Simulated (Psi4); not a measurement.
# C3H4AlF (SMILES C#[C][Al]([CH3])[F]) at M06-2X/cc-pCVDZ

What is the energy change on altering one bond length of C3H4AlF at M06-2X/cc-pCVDZ? 

The calculation is run with Psi4 1.11.

### 1 The structure to begin with

The species is C3H4AlF (9 atoms), meant as a singlet with charge 0. As SMILES, `C#[C][Al]([CH3])[F]`. The coordinates come from a PBE0-D4/def2-TZVP relaxation.

Bond lengths: C1–C2 1.210 Å, C2–Al3 1.900 Å, Al3–C4 1.931 Å, Al3–F5 1.650 Å, C1–H6 1.067 Å, C4–H7 1.094 Å, C4–H8 1.094 Å, C4–H9 1.092 Å. Some angles: C1–C2–Al3 177.8°, C2–Al3–C4 124.6°, C2–Al3–F5 116.1°, C4–Al3–F5 119.2°, C2–C1–H6 179.6°, Al3–C4–H7 110.8°, Al3–C4–H8 110.9°, Al3–C4–H9 112.0°, H7–C4–H8 106.6°, H7–C4–H9 108.1°.

### 2 The energy at M06-2X/cc-pCVDZ

File calc.inp:

```
memory 1.6 GB

molecule molecule1 {
  0 1
  C      0.214800     2.769900     0.344200
  C      0.305500     1.631300    -0.055000
  Al     0.406600    -0.178300    -0.626600
  C     -0.438400    -1.662200     0.274100
  F      1.286200    -0.460300    -1.993400
  H      0.139200     3.776200     0.690400
  H     -1.159600    -2.156900    -0.383600
  H      0.298900    -2.419800     0.555700
  H     -0.964600    -1.346100     1.177300
  symmetry c1
}

set globals {
  basis cc-pCVDZ
  puream true
  scf_type pk
  dft_radial_points 99
  dft_spherical_points 590
}

e_tot, wfn = energy('m06-2x', return_wfn=True)
```

The run is started by

```sh
$ psi4 -i calc.inp -o calc.out -n 1
```

calc.out:

```text
Psi4 1.11 release

   => Loading Basis Set <=

    Name: CC-PCVDZ
    Role: ORBITAL
    Keyword: BASIS

         ---------------------------------------------------------
                                   SCF
                              RKS Reference
                        1 Threads,   1525 MiB Core
         ---------------------------------------------------------

  ==> Geometry <==

    Molecular point group: c1
    Full point group: C1

    Geometry (in Angstrom), charge = 0, multiplicity = 1:

       Center              X                  Y                   Z               Mass
    ------------   -----------------  -----------------  -----------------  -----------------
         C           -0.188518742907     2.570521068515     0.878580000024    12.000000000000
         C           -0.097818742907     1.431921068515     0.479380000024    12.000000000000
         AL           0.003281257093    -0.377678931485    -0.092219999976    26.981538530000
         C           -0.841718742907    -1.861578931485     0.808480000024    12.000000000000
         F            0.882881257093    -0.659678931485    -1.459019999976    18.998403162730
         H           -0.264118742907     3.576821068515     1.224780000024     1.007825032230
         H           -1.562918742907    -2.356278931485     0.150780000024     1.007825032230
         H           -0.104418742907    -2.619178931485     1.090080000024     1.007825032230
         H           -1.367918742907    -1.545478931485     1.711680000024     1.007825032230

  Running in c1 symmetry.

  Rotational constants: A =      0.19873  B =      0.08573  C =      0.06056 [cm^-1]
  Rotational constants: A =   5957.84962  B =   2570.12108  C =   1815.56336 [MHz]
  Nuclear repulsion =  179.125009427369434

  Charge       = 0
  Multiplicity = 1
  Electrons    = 44
  Nalpha       = 22
  Nbeta        = 22

  ==> Algorithm <==

  SCF Algorithm Type is PK.
  DIIS enabled.
  MOM disabled.
  Fractional occupation disabled.
  Guess Type is SAD.
  Energy threshold   = 1.00e-06
  Density threshold  = 1.00e-06
  Integral threshold = 1.00e-12

  ==> Primary Basis <==

  Basis Set: CC-PCVDZ
    Blend: CC-PCVDZ
    Number of shells: 55
    Number of basis functions: 119
    Number of Cartesian functions: 125
    Spherical Harmonics?: true
    Max angular momentum: 2

  ==> DFT Potential <==

   => LibXC <=

    Version 7.1.2

   => Composite Functional: M06-2X <=

    Deriv               =              1
    GGA                 =           TRUE
    Meta                =           TRUE

    Exchange Hybrid     =           TRUE
    MP2 Hybrid          =          FALSE

   => Exchange Functionals <=

    1.0000   XC_HYB_MGGA_X_M06_2X

   => Exact (HF) Exchange <=

    0.5400               HF

   => Correlation Functionals <=

    1.0000   XC_MGGA_C_M06_2X

   => LibXC Density Thresholds  <==

    XC_MGGA_C_M06_2X:  1.00E-12
    XC_HYB_MGGA_X_M06_2X:  1.00E-15

   => Molecular Quadrature <=

    Radial Scheme          =       TREUTLER
    Pruning Scheme         =           NONE
    Nuclear Scheme         =       TREUTLER

    Blocking Scheme        =         OCTREE
    BS radius alpha        =              1
    Pruning alpha          =              1
    Radial Points          =             99
    Spherical Points       =            590
    Total Points           =         501034
    Total Blocks           =           3570
    Max Points             =            256
    Max Functions          =            107
    Weights Tolerance      =       1.00E-15

  ==> Integral Setup <==

  Using in-core PK algorithm.
   Calculation information:
      Number of atoms:                   9
      Number of AO shells:              55
      Number of primitives:            169
      Number of atomic orbitals:       125
      Number of basis functions:       119

      Integral cutoff                 1.00e-12
      Number of threads:                 1

  Performing in-core PK
  Using 50986740 doubles for integral storage.
  We computed 875371 shell quartets total.
  Whereas there are 1186570 unique shell quartets.

  ==> DiskJK: Disk-Based J/K Matrices <==

    J tasked:                  Yes
    K tasked:                  Yes
    wK tasked:                  No
    Memory [MiB]:             1029
    Schwarz Cutoff:          1E-12

  Cached 4.2% of DFT collocation blocks in 0.104 [GiB].

  Minimum eigenvalue in the overlap matrix is 6.0536213333E-04.
  Reciprocal condition number of the overlap matrix is 1.1636387587E-04.
    Using symmetric orthogonalization.

  ==> Pre-Iterations <==

  SCF Guess: Superposition of Atomic Densities via on-the-fly atomic UHF (no occupation information).

   -------------------------
    Irrep   Nso     Nmo
   -------------------------
     A        119     119
   -------------------------
    Total     119     119
   -------------------------

  ==> Iterations <==

                        Total Energy        Delta E     RMS |[F,P]|

   @RKS iter SAD:  -457.68360776266451   -4.57684e+02   0.00000e+00
   @RKS iter   1:  -458.61791748906268   -9.34310e-01   6.79589e-03 DIIS/ADIIS
   @RKS iter   2:  -458.67045905153657   -5.25416e-02   6.34914e-03 DIIS/ADIIS
   @RKS iter   3:  -458.92525702444743   -2.54798e-01   9.34322e-04 DIIS/ADIIS
   @RKS iter   4:  -458.92984142527035   -4.58440e-03   3.74739e-04 DIIS/ADIIS
   @RKS iter   5:  -458.93075596291209   -9.14538e-04   1.10375e-04 DIIS/ADIIS
   @RKS iter   6:  -458.93082619780910   -7.02349e-05   3.08303e-05 DIIS
   @RKS iter   7:  -458.93083124313426   -5.04533e-06   5.28021e-06 DIIS
   @RKS iter   8:  -458.93083144644231   -2.03308e-07   2.18623e-06 DIIS
   @RKS iter   9:  -458.93083148354174   -3.70994e-08   2.67834e-07 DIIS
  Energy and wave function converged.

  ==> Post-Iterations <==

   Electrons on quadrature grid:
      Ntotal   =   44.0000005131 ; deviation = 5.131e-07

    Orbital Energies [Eh]
    ---------------------

    Doubly Occupied:

       1A    -56.873961     2A    -25.209697     3A    -10.558722
       4A    -10.531156     5A    -10.530092     6A     -4.400815
       7A     -2.904842     8A     -2.902715     9A     -2.899993
      10A     -1.278244    11A     -0.838890    12A     -0.778261
      13A     -0.618483    14A     -0.547129    15A     -0.496433
      16A     -0.488192    17A     -0.471982    18A     -0.463752
      19A     -0.460207    20A     -0.370928    21A     -0.351918
      22A     -0.346626

    Virtual:

      23A     -0.017557    24A      0.038153    25A      0.047064
      26A      0.105496    27A      0.119331    28A      0.129849
      29A      0.135011    30A      0.160226    31A      0.162709
      32A      0.191980    33A      0.238795    34A      0.261577
      35A      0.322868    36A      0.345972    37A      0.364973
      38A      0.381260    39A      0.389121    40A      0.450882
      41A      0.493829    42A      0.544513    43A      0.562884
      44A      0.577260    45A      0.582984    46A      0.612534
      47A      0.703417    48A      0.704128    49A      0.715920
      50A      0.718503    51A      0.725317    52A      0.775877
      53A      0.809280    54A      0.837248    55A      0.962462
      56A      1.038244    57A      1.061656    58A      1.069163
      59A      1.101757    60A      1.114576    61A      1.143194
      62A      1.206209    63A      1.286113    64A      1.312229
      65A      1.375854    66A      1.407524    67A      1.460534
      68A      1.467162    69A      1.475612    70A      1.490400
      71A      1.591368    72A      1.600693    73A      1.645099
      74A      1.677974    75A      1.705248    76A      1.742447
      77A      1.768690    78A      1.948264    79A      1.984031
      80A      2.124434    81A      2.129398    82A      2.210317
      83A      2.241975    84A      2.288673    85A      2.346357
      86A      2.416822    87A      2.463681    88A      2.475829
      89A      3.034169    90A      3.697892    91A      3.704233
      92A      3.713900    93A      3.767088    94A      3.793206
      95A      4.943809    96A      5.210769    97A      5.411504
      98A      8.404307    99A      8.407176   100A      8.409377
     101A      8.432165   102A      8.433428   103A      8.653923
     104A     18.578409   105A     19.098926   106A     19.356832
     107A     21.706442   108A     21.723049   109A     22.060294
     110A     22.065500   111A     22.172480   112A     22.299040
     113A     22.690483   114A     22.713335   115A     23.911495
     116A     42.064697   117A     47.604617   118A     47.646242
     119A     47.711911

    Final Occupation by Irrep:
              A
    DOCC [    22 ]
    NA   [    22 ]
    NB   [    22 ]

  @RKS Final Energy:  -458.93083148354174

   => Energetics <=

    Nuclear Repulsion Energy =            179.1250094273694344
    One-Electron Energy =                -989.0636259130296821
    Two-Electron Energy =                 373.4230577913421598
    DFT Exchange-Correlation Energy =     -22.4152727892235930
    Empirical Dispersion Energy =           0.0000000000000000
    VV10 Nonlocal Energy =                  0.0000000000000000
    Total Energy =                       -458.9308314835417377

Computation Completed

Properties will be evaluated at   0.000000,   0.000000,   0.000000 [a0]

Properties computed using the SCF density matrix

 Multipole Moments:

 ------------------------------------------------------------------------------------
     Multipole            Electronic (a.u.)      Nuclear  (a.u.)        Total (a.u.)
 ------------------------------------------------------------------------------------

 L = 1.  Multiply by 2.5417464519 to convert [e a0] to [Debye]
 Dipole X            :          3.4661706           -3.9289762           -0.4628057
 Dipole Y            :          1.8410289           -1.7874409            0.0535881
 Dipole Z            :         -4.6823319            5.3780094            0.6956775
 Magnitude           :                                                    0.8372741

 ------------------------------------------------------------------------------------

	total time  =         51 seconds =       0.85 minutes

    Psi4 run time: 0:00:50.81
```

It took 52 s on 1 thread of Intel Xeon at 2.60GHz (Ice Lake), shared host; peak memory 0.83 GiB.

(Continued in part 2 of 2.)
